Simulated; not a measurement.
# MoI3: one candidate structure

Where does MoI3 go from the start given, Cu3Au (L1_2) type (Pm-3m, No. 221)?

Method: DFT PBE, scalar-relativistic, plane waves, PAW.

## Step 1: Starting point

The structure is cubic, space group Pm-3m (No. 221). The conventional cell has a = 5.737 Å, b = 5.737 Å, c = 5.737 Å, α = 90.00°, β = 90.00°, γ = 90.00°. Mo (site symmetry m-3m) is surrounded by 12 I at 4.06 Å. I (site symmetry 4/mmm) has 4 Mo at 4.06 Å and 8 I at 4.06 Å as nearest neighbours.

As a file:

```
Mo I
1.0
     5.73664    0.00000    0.00000
     0.00000    5.73664    0.00000
     0.00000    0.00000    5.73664
Mo I
1 3
Direct
  0.00000 0.00000 0.00000
  0.00000 0.50000 0.50000
  0.50000 0.00000 0.50000
  0.50000 0.50000 0.00000
```

This is candidate A: Cu3Au (L1_2) type (Pm-3m, No. 221).

## Step 2: Quick check of gap, pressure and forces (candidate A)

input.yaml reads:

```yaml
crystal:
  lattice:
    - [5.7366427433, 0.0, 0.0]
    - [0.0, 5.7366427433, 0.0]
    - [0.0, 0.0, 5.7366427433]
  atoms:
    - { symbol: Mo, position: [0.0, 0.0, 0.0], spin: 1.0 }
    - { symbol: I, position: [0.0, 0.5, 0.5] }
    - { symbol: I, position: [0.5, 0.0, 0.5] }
    - { symbol: I, position: [0.5, 0.5, 0.0] }
basis:
  ecutwfc: 420
kpoints:
  mp_grid: { grid: [4, 4, 4] }
hamiltonian:
  xc: pbe
scf:
  occupations: { method: gaussian, width: 0.1 }
  lower_state_search: "off"
output:
  forces: true
  stress: true
  eigenvalues: true
  populations: true
magnetization:
  spin_polarized: true
```

Launch:

```bash
$ dft run input.yaml --threads 1 --pin off --max-ram 2560MiB --backend cpu --events-out ev --progress --plain --runs-dir out
```

The log of the run, shortened:

```text
[...]
SCF converged after 16 iterations
Magnetization: 3.0002 μB (34.0001 up, 30.9999 down)
Absolute magnetization: 6.4160 μB (∫|ρ↑−ρ↓|, with the PAW one-centre terms)
Spin contamination: 1.5976 ħ² per cell (⟨S²⟩ above its minimum at these occupations)
Per-site moments (μB) at R_I (Å): [(4.45395519247911, 1.6732728313257121), (-0.5507393910988798, 1.6732728313257121), (-0.5507393910988793, 1.6732728313257121), (-0.550739391098879, 1.6732728313257121)]
Free energy (F): -27489.269361 eV
[...]
E sigma→0 (E₀):  -27489.248891 eV
Entropy (-TS):   -0.040939 eV (-10.235 meV/atom)
Fermi energy:    3.899014 eV
[...]
--- Forces (eV/Å), atoms counted from 1 ---
  atom   1  Mo    -0.00000000     0.00000000     0.00000000
  atom   2  I      0.00000000     0.00000000     0.00000000
  atom   3  I      0.00000000    -0.00000000     0.00000000
  atom   4  I      0.00000000    -0.00000000     0.00000000
[...]
--- Stress (GPa, compression-positive) ---
       -3.508990      -0.000000       0.000000
        0.000000      -3.508990       0.000000
        0.000000       0.000000      -3.508990
  P = ⅓ Tr σ = -3.5090 GPa (-35.090 kbar)
--- Band table (eV; the first three rows and the last of 20) ---
[...]
--- Löwdin populations: 4 sites ---
  site symbol       q [e]    m [muB]
     0     Mo     13.2700     4.7111
     1      I     17.2068    -0.5833
     2      I     17.2068    -0.5833
     3      I     17.2068    -0.5833
  spilling = 0.001685 (of n_electrons = 65.000000)
```

Wall time 15 s (1 thread of Arm Neoverse V1, shared host); peak memory 0.47 GiB.

Per atom:

```tsv
atom	moment in the atom's sphere (μB)	Löwdin electrons
Mo1	4.45	13.27
I2	-0.55	17.21
I3	-0.55	17.21
I4	-0.55	17.21
```

The probe gives pressure -3.5 GPa, largest force 0.00 eV/Å, gap on this mesh none (metal). By this gap the next run takes a mesh of 8×8×8.

## Step 3: The relaxation (candidate A)

input.yaml reads:

```yaml
crystal:
  lattice:
    - [5.7366427433, 0.0, 0.0]
    - [0.0, 5.7366427433, 0.0]
    - [0.0, 0.0, 5.7366427433]
  atoms:
    - { symbol: Mo, position: [0.0, 0.0, 0.0], spin: 4.9 }
    - { symbol: I, position: [0.0, 0.5, 0.5], spin: -0.61 }
    - { symbol: I, position: [0.5, 0.0, 0.5], spin: -0.61 }
    - { symbol: I, position: [0.5, 0.5, 0.0], spin: -0.61 }
basis:
  ecutwfc: 420
kpoints:
  mp_grid: { grid: [8, 8, 8] }
hamiltonian:
  xc: pbe
scf:
  occupations: { method: gaussian, width: 0.1 }
output:
  forces: true
  stress: true
  eigenvalues: true
  populations: true
magnetization:
  spin_polarized: true
relax:
  adjacent_minimum: "off"
  f_tol: 0.01
  max_steps: 80
  cell: { stress_tol: 0.05 }
```

Launch:

```bash
$ dft run input.yaml --threads 1 --pin off --max-ram 2560MiB --backend cpu --events-out ev --progress --plain --runs-dir out
```

The log of the run:

```text
Warning: RAYON_NUM_THREADS=1 ignored (pool sized by the plan → 1); use --threads N
Engine: dft, aarch64-unknown-linux-gnu
Pseudopotentials: kind: paw
Pseudopotential: Mo, paw, valence charge 14, recommended cutoff 420 eV (normal), Mo.paw
Pseudopotential: I, paw, valence charge 17, recommended cutoff 420 eV (normal), I.paw
Functional definition: PBE
  parameter kappa = 0.804
  parameter beta = 0.06672455060314922
  exchange = pbe_x(kappa = kappa, mu = beta*pi^2/3)
  correlation = pbe_c(beta = beta)
Crystal: 4 atoms, lattice volume = 188.788 Å³
Basis set: ecut = 420 eV, 3743 PW (Γ), exchange–correlation on 80×80×80 points (8 copies of the dense FFT grid, shifted against one another)
Bands: 44, of which v1, the nominal top of the filled ones, is band 33 counted from 1 (32 counted from 0)
Symmetry: 48 space group operations
Space group: Pm-3m (ITA 221), of the structure as read, at distance tolerance 5.7e-5 Å
Magnetic group: BNS 221.92 (UNI 1594), of the structure as read, at distance tolerance 5.7e-5 Å
k-points: 35 of 512
Non-local potential: Mo, projectors of the file, l = 0: 3, l = 1: 2, l = 2: 2, l = 3: 1
Non-local potential: I, projectors of the file, l = 0: 2, l = 1: 2, l = 2: 2, l = 3: 2
PAW form: soft (Blöchl's): semilocal exchange-correlation on the pseudo side does not see the compensation charge
PAW one-centre angular grid: Mo, 590 points (default); XC on 64 Gauss nodes
PAW one-centre angular grid: I, 590 points (default); XC on 64 Gauss nodes
Initial density: superposition of atomic densities (chi_scale 0.1, normalization cell, long waves kept (reshape's long-wave potential 0.01 eV rms))
Starting moments: Σ|m| = 6.73 μB on 4 of 4 sites
Initial wavefunctions: pseudopotential atomic-orbital guess
Functional: x = pbe(κ = 0.804, μ = 0.2195149727645171), c = pbe(β = 0.06672455060314922)
iter 1 solved again at ethr=4.47e-4 eV; its pass at ethr=3.10e-3 eV (dr2=2.90e-1 eV) is discarded
SCF iter   1: F=—  HF=-27489.344017 eV  |F-HF|=—  |Δ(HF+E_count)|=         —  Δρ=7.05e-3 (↑7.05e-3 ↓5.58e-3)  dr2=2.94e-1  dr2_m=7.77e-3  M=3.005 μB ∫|m|=6.357 μB  β_m=0.30  ethr=4.47e-4  ⟨swp⟩=2.3  Hψ=17718  notcnv=0
Mixer restart at iter 1: flushing history
preconditioner: auto → Kerker (q_TF=auto, 2.284 Å⁻¹)  [metal: Δε(μ)=0.009 eV  Ē_g=8.240 eV  σ=0.100 eV  W_gap=0.05  n_scr=32 (ndim 8)  ℏωp=14.0 eV  f_vac=0.035  D(μ)=7.70/eV (n_scr^D=80)]
spin=Collinear: Kerker preconditioning applied to the charge; magnetization (m = ρ↑ − ρ↓) channel mixes plain (no charge-response kernel on spin).
SCF iter   2: F=—  HF=-27489.291855 eV  |F-HF|=—  |Δ(HF+E_count)|=         —  Δρ=4.85e-3 (↑4.85e-3 ↓4.15e-3)  dr2=1.70e-1  dr2_m=3.75e-3  M=3.000 μB ∫|m|=6.345 μB  β_m=0.30  ethr=4.47e-4  ⟨swp⟩=1.5  Hψ=3453  notcnv=0
Mixer restart at iter 2: flushing history
SCF iter   3: F=—  HF=-27489.272901 eV  |F-HF|=—  |Δ(HF+E_count)|=   1.90e-2  Δρ=3.47e-3 (↑3.47e-3 ↓3.09e-3)  dr2=1.11e-1  dr2_m=2.10e-3  M=3.000 μB ∫|m|=6.322 μB  β_m=0.65  ethr=2.62e-4  ⟨swp⟩=1.1  Hψ=3097  notcnv=0
SCF iter   4: F=—  HF=-27489.272725 eV  |F-HF|=—  |Δ(HF+E_count)|=   1.75e-4  Δρ=1.29e-3 (↑1.29e-3 ↓1.01e-3)  dr2=4.89e-2  dr2_m=1.51e-4  M=3.000 μB ∫|m|=6.269 μB  β_m=0.82  ethr=1.71e-4  ⟨swp⟩=2.0  Hψ=4766  notcnv=0
SCF iter   5: F=—  HF=-27489.257601 eV  |F-HF|=—  |Δ(HF+E_count)|=   1.51e-2  Δρ=7.82e-4 (↑7.82e-4 ↓6.17e-4)  dr2=4.22e-3  dr2_m=5.07e-4  M=3.000 μB ∫|m|=6.318 μB  β_m=0.91  ethr=7.52e-5  ⟨swp⟩=2.0  Hψ=4451  notcnv=0
SCF iter   6: F=—  HF=-27489.266157 eV  |F-HF|=—  |Δ(HF+E_count)|=   8.56e-3  Δρ=1.03e-3 (↑1.03e-3 ↓1.56e-4)  dr2=6.18e-3  dr2_m=4.29e-4  M=3.000 μB ∫|m|=6.402 μB  β_m=0.91  ethr=6.49e-6  ⟨swp⟩=2.0  Hψ=4341  notcnv=0
SCF iter   7: F=—  HF=-27489.272027 eV  |F-HF|=—  |Δ(HF+E_count)|=   5.87e-3  Δρ=5.18e-4 (↑5.18e-4 ↓1.02e-4)  dr2=1.46e-3  dr2_m=1.07e-4  M=3.000 μB ∫|m|=6.411 μB  β_m=0.96  ethr=6.49e-6  ⟨swp⟩=2.2  Hψ=4051  notcnv=0
SCF iter   8: F=—  HF=-27489.273437 eV  |F-HF|=—  |Δ(HF+E_count)|=   1.41e-3  Δρ=2.13e-4 (↑2.13e-4 ↓4.95e-5)  dr2=4.05e-4  dr2_m=1.67e-5  M=3.000 μB ∫|m|=6.416 μB  β_m=0.98  ethr=2.24e-6  ⟨swp⟩=2.3  Hψ=5059  notcnv=0  defer=1
SCF iter   9: F=—  HF=-27489.273625 eV  |F-HF|=—  |Δ(HF+E_count)|=   1.88e-4  Δρ=1.14e-4 (↑1.14e-4 ↓2.13e-5)  dr2=1.13e-4  dr2_m=4.78e-6  M=3.000 μB ∫|m|=6.416 μB  β_m=0.99  ethr=6.24e-7  ⟨swp⟩=1.5  Hψ=3491  notcnv=0
SCF iter  10: F=—  HF=-27489.273661 eV  |F-HF|=—  |Δ(HF+E_count)|=   3.54e-5  Δρ=2.42e-5 (↑2.42e-5 ↓5.19e-6)  dr2=4.52e-6  dr2_m=2.28e-7  M=3.000 μB ∫|m|=6.417 μB  β_m=0.99  ethr=1.74e-7  ⟨swp⟩=2.0  Hψ=3691  notcnv=0
SCF iter  11: F=—  HF=-27489.273662 eV  |F-HF|=—  |Δ(HF+E_count)|=   9.04e-7  Δρ=3.69e-6 (↑3.69e-6 ↓2.27e-6)  dr2=1.92e-7  dr2_m=4.47e-9  M=3.000 μB ∫|m|=6.417 μB  β_m=1.00  ethr=6.96e-9  ⟨swp⟩=2.0  Hψ=4168  notcnv=0
SCF iter  12: F=—  HF=-27489.273662 eV  |F-HF|=—  |Δ(HF+E_count)|=   8.44e-8  Δρ=4.56e-6 (↑4.56e-6 ↓1.08e-6)  dr2=1.77e-7  dr2_m=7.31e-9  M=3.000 μB ∫|m|=6.417 μB  β_m=1.00  ethr=2.95e-10  ⟨swp⟩=2.0  Hψ=4007  notcnv=0
SCF iter  13: F=—  HF=-27489.273662 eV  |F-HF|=—  |Δ(HF+E_count)|=   6.03e-8  Δρ=8.09e-7 (↑8.09e-7 ↓3.38e-7)  dr2=3.22e-9  dr2_m=2.89e-10  M=3.000 μB ∫|m|=6.417 μB  β_m=1.00  ethr=2.72e-10  ⟨swp⟩=2.0  Hψ=4201  notcnv=0
SCF iter  14: F=-27489.273662 eV  HF=-27489.273662 eV  |F-HF|=3.27e-11  |Δ(HF+E_count)|=   2.27e-9  Δρ=1.20e-7 (↑1.20e-7 ↓1.14e-7)  dr2=1.15e-10  dr2_m=1.08e-11  M=3.000 μB ∫|m|=6.417 μB  ethr=4.95e-12  ⟨swp⟩=6.2  Hψ=12235  notcnv=0
SCF 1 converged in 14 iterations: F = -27489.273662 eV  dr2 = 1.15e-10
relax step   1: F+E_penalty+E_count = -27489.27366171 eV  Δ(F+E_penalty+E_count) = +0.000e0 eV  max|allowed force component| = 3.543e-29 eV/Å  Δτ_max = 0.0000 Å  P = -3.510 GPa  Ω = 188.788 Å³  (14 SCF iters, dr2 threshold 1.00e-7 eV, accepted)
[... from here on, the SCF cycles and remarks between the steps are left out ...]
relax step   2: F+E_penalty+E_count = -27489.70007542 eV  Δ(F+E_penalty+E_count) = -4.264e-1 eV  max|allowed force component| = 4.026e-30 eV/Å  Δτ_max = 0.0000 Å  P = -3.297 GPa  Ω = 169.063 Å³  energy of the carried Pulay correction = +1.975e-3 eV  (9 SCF iters, dr2 threshold 4.00e-7 eV, accepted)
relax step   3: F+E_penalty+E_count = -27490.11962236 eV  Δ(F+E_penalty+E_count) = -4.195e-1 eV  max|allowed force component| = 3.530e-29 eV/Å  Δτ_max = 0.0000 Å  P = -1.876 GPa  Ω = 144.687 Å³  energy of the carried Pulay correction = +4.739e-3 eV  (10 SCF iters, dr2 threshold 4.00e-7 eV, accepted)
relax step   4: F+E_penalty+E_count = -27490.15587666 eV  Δ(F+E_penalty+E_count) = -3.625e-2 eV  max|allowed force component| = 6.147e-30 eV/Å  Δτ_max = 0.0000 Å  P = +2.047 GPa  Ω = 122.774 Å³  energy of the carried Pulay correction = +7.594e-3 eV  (10 SCF iters, dr2 threshold 4.00e-7 eV, accepted)
relax step   5: F+E_penalty+E_count = -27490.20459394 eV  Δ(F+E_penalty+E_count) = -4.872e-2 eV  max|allowed force component| = 5.640e-29 eV/Å  Δτ_max = 0.0000 Å  P = -0.333 GPa  Ω = 133.308 Å³  energy of the carried Pulay correction = +6.173e-3 eV  (10 SCF iters, dr2 threshold 4.00e-7 eV, accepted)
relax step   6: F+E_penalty+E_count = -27490.20671533 eV  Δ(F+E_penalty+E_count) = -2.121e-3 eV  max|allowed force component| = 2.153e-29 eV/Å  Δτ_max = 0.0000 Å  P = -0.029 GPa  Ω = 131.642 Å³  energy of the carried Pulay correction = +6.392e-3 eV  (8 SCF iters, dr2 threshold 2.78e-7 eV, accepted)
relax step   7: F+E_penalty+E_count = -27490.20224855 eV  Δ(F+E_penalty+E_count) = +4.467e-3 eV  max|allowed force component| = 2.524e-29 eV/Å  Δτ_max = 0.0000 Å  P = -0.047 GPa  Ω = 131.642 Å³  stress off target by 4.67e-2 GPa  SCF on the basis re-selected at this cell (its energy is not comparable with the rows above)  (10 SCF iters)
basis re-selected at this cell: Δ(F+E_penalty+E_count) = +4.467e-3 eV, ΔP = -0.018 GPa vs the last step (what re-selecting the basis moved, of the pressure what is left beyond the Pulay correction that the steps carried, after the strain that the cell walked since its last selection, with what the two solves' SCF thresholds leave and, on support functions, any second-order correction that the steps lacked; it is no measure of the basis error at this ecutwfc). The dense FFT grid was sized anew with the basis: this SCF ran on 36×36×36 points, the steps before it on 40×40×40, so part of this shift can come from that change (see relax.cell in the input reference). This SCF's stress stands 4.67e-2 GPa from its target on what of the cell is left free (relax.cell.stress_tol is 5.00e-2 GPa) and its largest allowed force component is 2.52e-29 eV/Å (relax.f_tol is 1.00e-2 eV/Å): within both
SCF converged after 10 iterations
Magnetization: 3.1983 μB (34.0992 up, 30.9008 down)
Absolute magnetization: 5.4026 μB (∫|ρ↑−ρ↓|, with the PAW one-centre terms)
Spin contamination: 1.0137 ħ² per cell (⟨S²⟩ above its minimum at these occupations)
Per-site moments (μB) at R_I (Å): [(3.9334390787014177, 1.483793000104109), (-0.3499973108091799, 1.483793000104109), (-0.3499973108091792, 1.483793000104109), (-0.3499973108091792, 1.483793000104109)]
Free energy (F): -27490.202249 eV
Harris-Foulkes:  -27490.202249 eV  (|F-HF|=2.18e-11)
Internal energy: -27490.170809 eV  (E = F + TS)
E sigma→0 (E₀):  -27490.186529 eV
Entropy (-TS):   -0.031439 eV (-7.860 meV/atom)
Fermi energy:    8.592958 eV
--- Per-component energies (eV) ---
  E_band       = -1237.111426
  E_kinetic    = 1005.127145
  E_local      = -6445.246384  (includes V_loc(G=0)·N_el)
  E_nonlocal   = -126.362958
  E_hartree    = 3163.670534
  E_xc         = -563.856038
  E_vxc        = -609.451732  (∫ρ·V_xc dr)
  E_paw        = -17647.862182  (= ΣΔE_a)
  E_vpaw       = -1388.518629  (= ΣTr[D̂ρ^β])
  E_aug_tail   = 0.000046  (compensation charges beyond the density's cutoff)
  E_ewald      = -6875.640973
  E_smearing   = -0.031439  (= −TS)
  E_closure    = 0.000000  (closes the sum)
  Σ components = -27490.202249   (vs F -27490.202249, Δ=0.00e0)
--- Forces (eV/Å), atoms counted from 1 ---
  atom   1  Mo    -0.00000000    -0.00000000     0.00000000
  atom   2  I      0.00000000     0.00000000     0.00000000
  atom   3  I     -0.00000000     0.00000000    -0.00000000
  atom   4  I     -0.00000000     0.00000000    -0.00000000
  max |Σ_I F_I| component: 3.42e-29 eV/Å
--- Stress (GPa, compression-positive) ---
       -0.046724      -0.000000       0.000000
       -0.000000      -0.046724      -0.000000
        0.000000      -0.000000      -0.046724
  P = ⅓ Tr σ = -0.0467 GPa (-0.467 kbar)
--- Band table (eV; the first three rows and the last of 70) ---
  k-point 0 ↑: bands = ["-53.2573", "-36.2927", "-36.2927", "-36.2904", "-36.2904", "-36.2904", "-36.2879", "-36.2419", "-36.2419", "-36.2419", "-36.2324", "-36.2324", "-36.2324", "-36.2212", "-36.2169", "-36.2169", "-27.4676", "-27.4676", "-27.4676", "-4.8377", "-2.9630", "-2.9630", "4.5203", "4.5203", "4.5203", "7.1747", "7.1747", "7.1747", "7.2125", "7.2125", "7.3007", "7.3007", "7.3007", "8.2344", "8.6957", "8.6957", "8.6957", "13.9910", "14.5587", "14.5587", "15.0110", "15.0110", "15.0110", "16.0014"]
[... 3 lines left out ...]
--- Relaxed structure (6 steps of the walk, 6 accepted, 1 SCFs on fresh bases) ---
  F+E_penalty+E_count = -27490.20224855 eV   max|allowed force component| = 2.524e-29 eV/Å   (the final SCF, on the basis selected at the relaxed cell)
  cell:  # Å, volume = 131.6416 Å³
    - [5.087030750306654, -1.8517013944473113e-33, 7.061743129419864e-34]
    - [-2.9430616962667448e-33, 5.087030750306653, -2.5679065925163143e-34]
    - [-4.429638872090642e-33, -2.5679065925163143e-34, 5.087030750306654]
  atoms:
    - { symbol: Mo, position: [-4.8122762433465666e-46, -1.748563676643399e-36, 5.5954037654380075e-36] }
    - { symbol: I, position: [1.9337131945751824e-45, 0.5, 0.49999999999999994] }
    - { symbol: I, position: [0.49999999999999994, 3.8468400888505497e-36, 0.49999999999999994] }
    - { symbol: I, position: [0.49999999999999994, 0.5, 8.393105647971258e-36] }
--- Löwdin populations: 4 sites ---
  site symbol       q [e]    m [muB]
     0     Mo     13.4072     4.3062
     1      I     17.1278    -0.3875
     2      I     17.1278    -0.3875
     3      I     17.1278    -0.3875
  spilling = 0.003224 (of n_electrons = 65.000000)
```

Wall time 5.2 min (1 thread of Arm Neoverse V1, shared host); peak memory 0.71 GiB.

Step by step:

```
step  E - E(step 1) (eV/cell)  largest force component (eV/Å)  pressure (GPa)  volume (Å³)
   1                   0.0000                          0.0000           -3.51       188.79
   2                  -0.4264                          0.0000           -3.30       169.06
   3                  -0.8460                          0.0000           -1.88       144.69
   4                  -0.8822                          0.0000            2.05       122.77
   5                  -0.9309                          0.0000           -0.33       133.31
   6                  -0.9331                          0.0000           -0.03       131.64
   7                  -0.9286                          0.0000           -0.05       131.64
```

Step 1 is the start. Step 7 repeats the geometry before it on a plane-wave basis chosen anew for that cell, so its energy need not be comparable with the rows above.

|  | before | after | change |
| --- | --- | --- | --- |
| a (Å) | 5.737 | 5.087 | -11.3 % |
| b (Å) | 5.737 | 5.087 | -11.3 % |
| c (Å) | 5.737 | 5.087 | -11.3 % |
| volume (Å³/atom) | 47.20 | 32.91 | -30.3 % |
| shortest distance (Å) | 4.056 | 3.597 | -11.3 % |
| space group (0.01 Å) | Pm-3m | Pm-3m | same |

Forces and stress were held to the start's 48 operations: a distortion of lower symmetry was not tested.

By site:

```tsv
atom	moment in the atom's sphere (μB)	Löwdin electrons
Mo1	3.93	13.41
I2	-0.35	17.13
I3	-0.35	17.13
I4	-0.35	17.13
```

The Löwdin counts miss 0.21 of the 65 electrons, which the atomic orbitals do not span, so they are no charges.

## Step 4: Relaxing again on a mesh for the new cell (candidate A)

input.yaml reads:

```yaml
crystal:
  lattice:
    - [5.0870307503, 0.0, 0.0]
    - [0.0, 5.0870307503, 0.0]
    - [0.0, 0.0, 5.0870307503]
  atoms:
    - { symbol: Mo, position: [0.0, 0.0, 0.0], spin: 4.33 }
    - { symbol: I, position: [0.0, 0.5, 0.5], spin: -0.38 }
    - { symbol: I, position: [0.5, 0.0, 0.5], spin: -0.38 }
    - { symbol: I, position: [0.5, 0.5, 0.0], spin: -0.38 }
basis:
  ecutwfc: 420
kpoints:
  mp_grid: { grid: [10, 10, 10] }
hamiltonian:
  xc: pbe
scf:
  occupations: { method: gaussian, width: 0.1 }
output:
  forces: true
  stress: true
  eigenvalues: true
  populations: true
magnetization:
  spin_polarized: true
relax:
  adjacent_minimum: "off"
  f_tol: 0.01
  max_steps: 80
  cell: { stress_tol: 0.05 }
```

Launch:

```bash
$ dft run input.yaml --threads 1 --pin off --max-ram 2560MiB --backend cpu --events-out ev --progress --plain --runs-dir out
```

The log of the run, shortened:

```text
Warning: RAYON_NUM_THREADS=1 ignored (pool sized by the plan → 1); use --threads N
[...]
Pseudopotentials: kind: paw
Pseudopotential: Mo, paw, valence charge 14, recommended cutoff 420 eV (normal), Mo.paw
Pseudopotential: I, paw, valence charge 17, recommended cutoff 420 eV (normal), I.paw
Functional definition: PBE
[...]
Crystal: 4 atoms, lattice volume = 131.642 Å³
Basis set: ecut = 420 eV, 2553 PW (Γ), exchange–correlation on 72×72×72 points (8 copies of the dense FFT grid, shifted against one another)
Bands: 43, of which v1, the nominal top of the filled ones, is band 33 counted from 1 (32 counted from 0)
Symmetry: 48 space group operations
Space group: Pm-3m (ITA 221), of the structure as read, at distance tolerance 5.1e-5 Å
Magnetic group: BNS 221.92 (UNI 1594), of the structure as read, at distance tolerance 5.1e-5 Å
k-points: 56 of 1000
[...]
Starting moments: Σ|m| = 5.47 μB on 4 of 4 sites
[...]
  P = ⅓ Tr σ = -0.0164 GPa (-0.164 kbar)
--- Band table (eV; the first three rows and the last of 112) ---
[...]
--- Relaxed structure (2 steps of the walk, 2 accepted, 1 SCFs on fresh bases) ---
  F+E_penalty+E_count = -27490.20200768 eV   max|allowed force component| = 4.602e-30 eV/Å   (the final SCF, on the basis selected at the relaxed cell)
  cell:  # Å, volume = 131.4585 Å³
    - [5.084671292519552, -1.2037062152420224e-35, -1.6049416203226962e-35]
    - [-1.2037062152420224e-35, 5.084671292519552, 0.0]
    - [1.6049416203226962e-35, 0.0, 5.084671292519552]
  atoms:
    - { symbol: Mo, position: [0.0, 6.162045712045096e-39, 7.394454854454116e-38] }
    - { symbol: I, position: [3.3409558876152446e-52, 0.5, 0.5] }
    - { symbol: I, position: [0.5, 8.626863996863148e-38, 0.5] }
    - { symbol: I, position: [0.5, 0.5, 7.394454854454127e-38] }
--- Löwdin populations: 4 sites ---
  site symbol       q [e]    m [muB]
     0     Mo     13.4070     4.3035
     1      I     17.1276    -0.3747
     2      I     17.1276    -0.3747
     3      I     17.1276    -0.3747
  spilling = 0.003233 (of n_electrons = 65.000000)
```

It took 2.4 min on 1 thread of Arm Neoverse V1, shared host; peak memory 0.7 GiB.

Relaxation path:

| step | E - E(step 1) (eV/cell) | largest force component (eV/Å) | pressure (GPa) | volume (Å³) |
| --- | --- | --- | --- | --- |
| 1 | 0.0000 | 0.0000 | -0.05 | 131.64 |
| 2 | -0.0001 | 0.0000 | -0.02 | 131.46 |
| 3 | 0.0000 | 0.0000 | -0.02 | 131.46 |

Step 1 is the start. Step 3 repeats the geometry before it on a plane-wave basis chosen anew for that cell, so its energy need not be comparable with the rows above.

|  | before | after | change |
| --- | --- | --- | --- |
| a (Å) | 5.087 | 5.085 | 0.0 % |
| b (Å) | 5.087 | 5.085 | 0.0 % |
| c (Å) | 5.087 | 5.085 | 0.0 % |
| volume (Å³/atom) | 32.91 | 32.86 | -0.1 % |
| shortest distance (Å) | 3.597 | 3.595 | 0.0 % |
| space group (0.01 Å) | Pm-3m | Pm-3m | same |

The run keeps the 48 symmetry operations of the start, so it could not have lowered the symmetry.

Site by site:

```tsv
atom	moment in the atom's sphere (μB)	Löwdin electrons
Mo1	3.93	13.41
I2	-0.34	17.13
I3	-0.34	17.13
I4	-0.34	17.13
```

The Löwdin counts miss 0.21 of the 65 electrons, which the atomic orbitals do not span, so they are no charges.

(Continued in part 2 of 2.)
